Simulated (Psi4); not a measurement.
# MoH2O4 (molybdic acid): M06-2X/def2-SVP (core potential)

Aim: the vertical ionisation energy of MoH2O4 (molybdic acid) at M06-2X/def2-SVP (core potential), from 2 runs. 

Program for the calculation: Psi4 1.11.

### Step 1. The system as given

The species is MoH2O4 (7 atoms), meant as a singlet with charge 0. SMILES: `[O]=[Mo](=[O])([OH])[OH]`. Geometry: relaxed at PBE0-D4/def2-TZVP. This is one conformer, not always the lowest.

Bond lengths: O1–Mo2 1.675 Å, Mo2–O3 1.675 Å, Mo2–O4 1.869 Å, Mo2–O5 1.869 Å, O4–H6 0.961 Å, O5–H7 0.961 Å. Angles: O1–Mo2–O3 109.2°, O1–Mo2–O4 108.8°, O1–Mo2–O5 110.0°, O3–Mo2–O4 110.0°, O3–Mo2–O5 108.8°, O4–Mo2–O5 110.1°, Mo2–O4–H6 123.2°, Mo2–O5–H7 123.3°.

### Step 2. Energy and forces at M06-2X/def2-SVP (core potential)

The input, job.in:

```
memory 2200 mb

molecule geom {
  0 1
  O      0.052590    -1.899690    -0.237080
  Mo     0.095070    -0.287340     0.216430
  O      0.633380    -0.173900     1.799000
  O     -1.628350     0.423020     0.074620
  O      1.271080     0.657000    -0.888140
  H     -2.030050     0.970480     0.754330
  H      1.606280     0.310450    -1.719170
  units angstrom
  symmetry c1
  no_reorient
  no_com
}

set basis def2-SVP
set puream true
set e_convergence 1e-09
set d_convergence 1e-08
set scf_type pk
set dft_radial_points 99
set dft_spherical_points 590

e_tot, wfn = gradient('m06-2x', return_wfn=True)
print_variables()
```

Run with:

```sh
$ psi4 job.in job.out -n 1
```

job.out:

```text
Psi4 1.11 release

gradient() will perform analytic gradient computation.

   => Loading Basis Set <=

    Name: DEF2-SVP
    Role: ORBITAL
    Keyword: BASIS

    !!!  WARNING: ECP capability is in beta. Please check occupations closely.  !!!

         ---------------------------------------------------------
                                   SCF
                              RKS Reference
                        1 Threads,   2098 MiB Core
         ---------------------------------------------------------

  ==> Geometry <==

    Molecular point group: c1
    Full point group: C1

    Geometry (in Angstrom), charge = 0, multiplicity = 1:

       Center              X                  Y                   Z               Mass
    ------------   -----------------  -----------------  -----------------  -----------------
         O            0.052590000000    -1.899690000000    -0.237080000000    15.994914619570
         MO           0.095070000000    -0.287340000000     0.216430000000    97.905404820000
         O            0.633380000000    -0.173900000000     1.799000000000    15.994914619570
         O           -1.628350000000     0.423020000000     0.074620000000    15.994914619570
         O            1.271080000000     0.657000000000    -0.888140000000    15.994914619570
         H           -2.030050000000     0.970480000000     0.754330000000     1.007825032230
         H            1.606280000000     0.310450000000    -1.719170000000     1.007825032230

  Running in c1 symmetry.

  Rotational constants: A =      0.11648  B =      0.11323  C =      0.09782 [cm^-1]
  Rotational constants: A =   3492.11578  B =   3394.61661  C =   2932.59434 [MHz]
  Nuclear repulsion =  226.529775144928550

  Charge       = 0
  Multiplicity = 1
  Electrons    = 48
  Nalpha       = 24
  Nbeta        = 24

  ==> Algorithm <==

  SCF Algorithm Type is PK.
  DIIS enabled.
  MOM disabled.
  Fractional occupation disabled.
  Guess Type is SAD.
  Energy threshold   = 1.00e-09
  Density threshold  = 1.00e-08
  Integral threshold = 1.00e-12

  ==> Primary Basis <==

  Basis Set: DEF2-SVP
    Blend: DEF2-SVP
    Number of shells: 41
    Number of basis functions: 97
    Number of Cartesian functions: 106
    Spherical Harmonics?: true
    Max angular momentum: 3

  Core potential: DEF2-SVP
    Number of shells: 4
    Number of ECP primitives: 14
    Number of ECP core electrons: 28
    Max angular momentum: 3

  ==> DFT Potential <==

   => LibXC <=

    Version 7.1.2

   => Composite Functional: M06-2X <=

    Deriv               =              1
    GGA                 =           TRUE
    Meta                =           TRUE

    Exchange Hybrid     =           TRUE
    MP2 Hybrid          =          FALSE

   => Exchange Functionals <=

    1.0000   XC_HYB_MGGA_X_M06_2X

   => Exact (HF) Exchange <=

    0.5400               HF

   => Correlation Functionals <=

    1.0000   XC_MGGA_C_M06_2X

   => LibXC Density Thresholds  <==

    XC_MGGA_C_M06_2X:  1.00E-12
    XC_HYB_MGGA_X_M06_2X:  1.00E-15

   => Molecular Quadrature <=

    Radial Scheme          =       TREUTLER
    Pruning Scheme         =           NONE
    Nuclear Scheme         =       TREUTLER

    Blocking Scheme        =         OCTREE
    BS radius alpha        =              1
    Pruning alpha          =              1
    Radial Points          =             99
    Spherical Points       =            590
    Total Points           =         392435
    Total Blocks           =           2879
    Max Points             =            256
    Max Functions          =             95
    Weights Tolerance      =       1.00E-15

  ==> Integral Setup <==

  Using in-core PK algorithm.
   Calculation information:
      Number of atoms:                   7
      Number of AO shells:              41
      Number of primitives:             77
      Number of atomic orbitals:       106
      Number of basis functions:        97

      Integral cutoff                 1.00e-12
      Number of threads:                 1

  Performing in-core PK
  Using 22595762 doubles for integral storage.
  We computed 331411 shell quartets total.
  Whereas there are 371091 unique shell quartets.

  ==> DiskJK: Disk-Based J/K Matrices <==

    J tasked:                  Yes
    K tasked:                  Yes
    wK tasked:                  No
    Memory [MiB]:              675
    Schwarz Cutoff:          1E-12

  Cached 33.3% of DFT collocation blocks in 0.654 [GiB].

  Minimum eigenvalue in the overlap matrix is 1.3475173500E-02.
  Reciprocal condition number of the overlap matrix is 3.1176475093E-03.
    Using symmetric orthogonalization.

  ==> Pre-Iterations <==

  SCF Guess: Superposition of Atomic Densities via on-the-fly atomic UHF (no occupation information).

   -------------------------
    Irrep   Nso     Nmo
   -------------------------
     A         97      97
   -------------------------
    Total      97      97
   -------------------------

  ==> Iterations <==

                        Total Energy        Delta E     RMS |[F,P]|

   @RKS iter SAD:  -368.65485346089139   -3.68655e+02   0.00000e+00
   @RKS iter   1:  -368.99482782364089   -3.39974e-01   1.52999e-02 DIIS/ADIIS
   @RKS iter   2:  -362.87839911947174    6.11643e+00   4.07177e-02 DIIS/ADIIS
   @RKS iter   3:  -369.75791523618358   -6.87952e+00   7.40287e-03 DIIS/ADIIS
   @RKS iter   4:  -369.90952194831169   -1.51607e-01   3.53743e-03 DIIS/ADIIS
   @RKS iter   5:  -369.95294089717845   -4.34189e-02   6.60726e-04 DIIS/ADIIS
   @RKS iter   6:  -369.95352567689628   -5.84780e-04   5.79304e-04 DIIS/ADIIS
   @RKS iter   7:  -369.95474044422804   -1.21477e-03   1.43991e-04 DIIS/ADIIS
   @RKS iter   8:  -369.95483196488539   -9.15207e-05   2.11426e-05 DIIS
   @RKS iter   9:  -369.95483768960253   -5.72472e-06   6.21231e-06 DIIS
   @RKS iter  10:  -369.95483815546561   -4.65863e-07   3.20712e-06 DIIS
   @RKS iter  11:  -369.95483821721137   -6.17458e-08   1.66171e-06 DIIS
   @RKS iter  12:  -369.95483823237117   -1.51598e-08   3.58387e-07 DIIS
   @RKS iter  13:  -369.95483823403237   -1.66119e-09   1.11238e-07 DIIS
   @RKS iter  14:  -369.95483823430072   -2.68358e-10   2.27669e-08 DIIS
   @RKS iter  15:  -369.95483823431204   -1.13118e-11   6.76483e-09 DIIS
  Energy and wave function converged.

  ==> Post-Iterations <==

   Electrons on quadrature grid:
      Ntotal   =   47.9999992614 ; deviation = -7.386e-07

    Orbital Energies [Eh]
    ---------------------

    Doubly Occupied:

       1A    -19.674669     2A    -19.674661     3A    -19.673227
       4A    -19.673225     5A     -2.858708     6A     -1.844211
       7A     -1.832275     8A     -1.819102     9A     -1.116659
      10A     -1.109852    11A     -1.035280    12A     -1.023944
      13A     -0.625247    14A     -0.619910    15A     -0.528272
      16A     -0.525997    17A     -0.511822    18A     -0.493861
      19A     -0.470049    20A     -0.432970    21A     -0.431768
      22A     -0.418038    23A     -0.410865    24A     -0.395977

    Virtual:

      25A     -0.043852    26A     -0.037685    27A      0.000490
      28A      0.002052    29A      0.038201    30A      0.042202
      31A      0.044534    32A      0.067728    33A      0.071619
      34A      0.148091    35A      0.164061    36A      0.212626
      37A      0.327963    38A      0.330249    39A      0.344003
      40A      0.375971    41A      0.383689    42A      0.428848
      43A      0.449813    44A      0.454519    45A      0.688448
      46A      0.691340    47A      1.002490    48A      1.012876
      49A      1.021321    50A      1.029912    51A      1.057999
      52A      1.073652    53A      1.084326    54A      1.144908
      55A      1.171070    56A      1.207580    57A      1.209590
      58A      1.252445    59A      1.269909    60A      1.293159
      61A      1.366164    62A      1.392547    63A      1.393128
      64A      1.396624    65A      1.437242    66A      1.477399
      67A      1.478323    68A      1.508702    69A      1.563377
      70A      1.608391    71A      1.610488    72A      1.715594
      73A      1.738734    74A      1.882309    75A      2.261622
      76A      2.263156    77A      2.670409    78A      2.673692
      79A      2.680878    80A      2.708697    81A      2.724218
      82A      2.744932    83A      2.790292    84A      2.793126
      85A      2.849923    86A      2.872040    87A      2.881112
      88A      2.915035    89A      2.956680    90A      2.981252
      91A      2.996646    92A      3.014194    93A      3.059771
      94A      3.458093    95A      3.709105    96A      3.722456
      97A     39.242621

    Final Occupation by Irrep:
              A
    DOCC [    24 ]
    NA   [    24 ]
    NB   [    24 ]

  @RKS Final Energy:  -369.95483823431204

   => Energetics <=

    Nuclear Repulsion Energy =            226.5297751449285499
    One-Electron Energy =                -981.5039671526548091
    Two-Electron Energy =                 405.6957555718573190
    DFT Exchange-Correlation Energy =     -20.6764017984430772
    Empirical Dispersion Energy =           0.0000000000000000
    VV10 Nonlocal Energy =                  0.0000000000000000
    Total Energy =                       -369.9548382343120352

Computation Completed

Properties will be evaluated at   0.000000,   0.000000,   0.000000 [a0]

Properties computed using the SCF density matrix

 Multipole Moments:

 ------------------------------------------------------------------------------------
     Multipole            Electronic (a.u.)      Nuclear  (a.u.)        Total (a.u.)
 ------------------------------------------------------------------------------------

 L = 1.  Multiply by 2.5417464519 to convert [e a0] to [Debye]
 Dipole X            :         -6.9348877            6.6836023           -0.2512855
 Dipole Y            :         20.9615615          -20.2019093            0.7596522
 Dipole Z            :        -15.7890349           15.2167929           -0.5722421
 Magnitude           :                                                    0.9837057

 ------------------------------------------------------------------------------------

	total time  =         23 seconds =       0.38 minutes

         ------------------------------------------------------------
                                   SCF GRAD
         ------------------------------------------------------------

  ==> Geometry <==

    Molecular point group: c1
    Full point group: C1

    Geometry (in Angstrom), charge = 0, multiplicity = 1:

       Center              X                  Y                   Z               Mass
    ------------   -----------------  -----------------  -----------------  -----------------
         O            0.052590000000    -1.899690000000    -0.237080000000    15.994914619570
         MO           0.095070000000    -0.287340000000     0.216430000000    97.905404820000
         O            0.633380000000    -0.173900000000     1.799000000000    15.994914619570
         O           -1.628350000000     0.423020000000     0.074620000000    15.994914619570
         O            1.271080000000     0.657000000000    -0.888140000000    15.994914619570
         H           -2.030050000000     0.970480000000     0.754330000000     1.007825032230
         H            1.606280000000     0.310450000000    -1.719170000000     1.007825032230

  Nuclear repulsion =  226.529775144928550

  ==> Basis Set <==

  Basis Set: DEF2-SVP
    Blend: DEF2-SVP
    Number of shells: 41
    Number of basis functions: 97
    Number of Cartesian functions: 106
    Spherical Harmonics?: true
    Max angular momentum: 3

  Core potential: DEF2-SVP
    Number of shells: 4
    Number of ECP primitives: 14
    Number of ECP core electrons: 28
    Max angular momentum: 3

  ==> DirectJKGrad: Integral-Direct SCF Gradients <==

    Gradient:                    1
    J tasked:                  Yes
    K tasked:                  Yes
    wK tasked:                  No
    Integrals threads:           1
    Schwarz Cutoff:          1E-12

  ==> DFT Potential <==

   => LibXC <=

    Version 7.1.2

   => Composite Functional: M06-2X <=

    Deriv               =              1
    GGA                 =           TRUE
    Meta                =           TRUE

    Exchange Hybrid     =           TRUE
    MP2 Hybrid          =          FALSE

   => Exchange Functionals <=

    1.0000   XC_HYB_MGGA_X_M06_2X

   => Exact (HF) Exchange <=

    0.5400               HF

   => Correlation Functionals <=

    1.0000   XC_MGGA_C_M06_2X

   => LibXC Density Thresholds  <==

    XC_MGGA_C_M06_2X:  1.00E-12
    XC_HYB_MGGA_X_M06_2X:  1.00E-15

   => Molecular Quadrature <=

    Radial Scheme          =       TREUTLER
    Pruning Scheme         =           NONE
    Nuclear Scheme         =       TREUTLER

    Blocking Scheme        =         OCTREE
    BS radius alpha        =              1
    Pruning alpha          =              1
    Radial Points          =             99
    Spherical Points       =            590
    Total Points           =         392435
    Total Blocks           =           2879
    Max Points             =            256
    Max Functions          =             95
    Weights Tolerance      =       1.00E-15

  -Total Gradient:
     Atom            X                  Y                   Z
    ------   -----------------  -----------------  -----------------
       1       -0.000523332953    -0.013891519108    -0.003210440055
       2       -0.004285493940     0.012966648382    -0.009776635974
       3        0.004982631272     0.000414336209     0.013370962342
       4       -0.004551437642     0.002857528159     0.002653642765
       5        0.003616948796    -0.000043022385    -0.004781474651
       6        0.003248570941    -0.003288045025    -0.003099948224
       7       -0.002450951056     0.000872592299     0.004927846574

	total time  =          5 seconds =       0.08 minutes

  Variable Map:
  ----------------------------------------------------------------------------
  "CURRENT ENERGY"              =>    -369.954838234312
  "CURRENT REFERENCE ENERGY"    =>    -369.954838234312
  "DD SOLVATION ENERGY"         =>       0.000000000000
  "DFT FUNCTIONAL TOTAL ENERGY" =>    -369.954838234312
  "DFT TOTAL ENERGY"            =>    -369.954838234312
  "DFT VV10 ENERGY"             =>       0.000000000000
  "DFT XC ENERGY"               =>     -20.676401798443
  "GRID ELECTRONS ALPHA"        =>      23.999999630718
  "GRID ELECTRONS BETA"         =>      23.999999630718
  "GRID ELECTRONS TOTAL"        =>      47.999999261436
  "NUCLEAR REPULSION ENERGY"    =>     226.529775144929
  "ONE-ELECTRON ENERGY"         =>    -981.503967152655
  "PCM POLARIZATION ENERGY"     =>       0.000000000000
  "PE ENERGY"                   =>       0.000000000000
  "SCF ITERATION ENERGY"        =>    -369.954838234312
  "SCF ITERATIONS"              =>      15.000000000000
  "SCF TOTAL ENERGY"            =>    -369.954838234312
  "TWO-ELECTRON ENERGY"         =>     405.695755571857
  "XC GRID RADIAL POINTS"       =>      99.000000000000
  "XC GRID SPHERICAL POINTS"    =>     590.000000000000
  "XC GRID TOTAL POINTS"        =>  392435.000000000000

  Array Variable Map:
  ----------------------------------------------------------------------------
  "CURRENT DIPOLE"              =>      -0.251285485984 ... -0.572242057651 1 by 3
  "CURRENT GRADIENT"            =>      -0.000523332953 ... 0.004927846574 7 by 3
  "DFT TOTAL GRADIENT"          =>      -0.000523332953 ... 0.004927846574 7 by 3
  "SCF DIPOLE"                  =>      -0.251285485984 ... -0.572242057651 1 by 3
  "SCF TOTAL ENERGIES"          =>    -368.654853460891 ... -369.954838234312 1 by 16
  "SCF TOTAL GRADIENT"          =>      -0.000523332953 ... 0.004927846574 7 by 3

    Psi4 run time: 0:00:28.33
```

It took 29 s on 1 thread of Intel Xeon 6975P-C (Granite Rapids), shared host; peak memory 1.1 GiB.

(Part 1 of 2 ends here.)
